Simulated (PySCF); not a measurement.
# RbSi (quartet) with other numerical set-ups

The method stays; parts of the set-up, such as the basis or the Hamiltonian, are changed.

Program: PySCF 2.14.0. Level of theory: method and basis as typed in the scripts. These are calculated values, not measurements.

11 further runs of the same task are left out: 1 for a known fault of the program, 10 that didn't finish.

## 1. Where the work starts

RbSi (quartet): 2 atoms, charge 0, spin multiplicity 4.

Bond lengths: Rb1–Si2 2.857 Å.

## 2. The base run

File input.py:

```python
from pyscf import gto, dft

mol = gto.M(
    atom='Rb 0 0 0; Si 0 0 2.857',
    basis='lanl2dz',
    ecp={'Rb': 'lanl2dz', 'Si': 'lanl2dz'},
    charge=0,
    spin=3,
    symmetry=True,
    verbose=3,
)
mf = dft.ROKS(mol, xc='blyp')
mf.kernel()
mf.dip_moment()
print('orbital energies (hartree):', mf.mo_energy[..., max(0, mol.nelec[1]-3):mol.nelec[0]+3].round(4))
```

Run with:

```bash
python input.py
```

Its log is not repeated here.

In short: E(SCF) = -27.582208 Eh, μ = 7.66 D.

The bond length is a typed value, not an optimised one. The quartet is typed in the script; nothing here shows that it is the ground state.

## 3. Crenbl

Run 1 changes basis set: lanl2dz → crenbl. The core potential changes with it: totals don't compare.

Edit input.py of step 2 so:

```diff
@@ -4,4 +4,4 @@
     atom='Rb 0 0 0; Si 0 0 2.857',
-    basis='lanl2dz',
-    ecp={'Rb': 'lanl2dz', 'Si': 'lanl2dz'},
+    basis='crenbl',
+    ecp={'Rb': 'crenbl', 'Si': 'crenbl'},
     charge=0,
```

Run with:

```bash
python input.py
```

What it wrote:

```text
converged SCF energy = -27.7702913379178
Dipole moment(X, Y, Z, Debye):  0.00000,  0.00000, -7.43320
orbital energies (hartree): [-0.6027 -0.6027 -0.3182 -0.093  -0.0784 -0.0784 -0.0578 -0.0099 -0.0099]
```

Wall time 4.1 s (1 thread, shared host).

Result: E(SCF) = -27.770291 Eh, μ = 7.43 D.

## 4. Ano-rcc-vdzp (core potential off, X2C on)

Run 2 changes basis set: lanl2dz → ano-rcc-vdzp; core potential: on → off; spin-free X2C: off → on. The core potential changes with it: totals don't compare.

Edit input.py of step 2 so:

```diff
@@ -4,4 +4,3 @@
     atom='Rb 0 0 0; Si 0 0 2.857',
-    basis='lanl2dz',
-    ecp={'Rb': 'lanl2dz', 'Si': 'lanl2dz'},
+    basis='ano-rcc-vdzp',
     charge=0,
@@ -12,2 +11,3 @@
 mf = dft.ROKS(mol, xc='blyp')
+mf = mf.sfx2c1e()
 mf.kernel()
```

Run with:

```bash
python input.py
```

What it wrote:

```text
converged SCF energy = -3271.06419341134
Dipole moment(X, Y, Z, Debye):  0.00000, -0.00000, -7.50436
orbital energies (hartree): [-0.5886 -0.5886 -0.3101 -0.0909 -0.0777 -0.0777 -0.0579 -0.0115 -0.0115]
```

Wall time 11 s (1 thread, shared host).

Outcome: E(SCF) = -3271.064193 Eh, μ = 7.50 D.

## 5. Cartesian functions on

Run 3 changes Cartesian functions: off → on.

Edit input.py of step 2 so:

```diff
@@ -9,2 +9,3 @@
     symmetry=True,
+    cart=True,
     verbose=3,
```

Run with:

```bash
python input.py
```

What it wrote:

```text
WARN: This version does not support symmetry Coov for cartesian GTO basis. Its subgroup C2v is used

converged SCF energy = -27.5822077511357
Dipole moment(X, Y, Z, Debye):  0.00000,  0.00000, -7.65557
orbital energies (hartree): [-0.5952 -0.5952 -0.3028 -0.0927 -0.0783 -0.0783 -0.0575 -0.0096 -0.0096]
```

It took 2.9 s on 1 thread, shared host.

Result: E(SCF) = -27.582208 Eh (no change), μ = 7.66 D.

## 6. All runs together

```
                                      run  E(SCF) (hartree)  from base (eV)  SCF dipole (D)  functions
                                     base        -27.582208               0            7.66         20
                                   crenbl        -27.770291  not comparable            7.43         36
ano-rcc-vdzp (core potential off, X2C on)      -3271.064193  not comparable            7.50         49
                   Cartesian functions on        -27.582208          0.0000            7.66        n/a
```

Wall time on 1 thread, shared host, start-up included: base 2.8 s; crenbl 4.1 s; ano-rcc-vdzp (core potential off, X2C on) 11 s; Cartesian functions on 2.9 s.

With Cartesian functions on the SCF ends at the base energy. The dearest run is “ano-rcc-vdzp (core potential off, X2C on)”, at 11 s against 2.8 s.
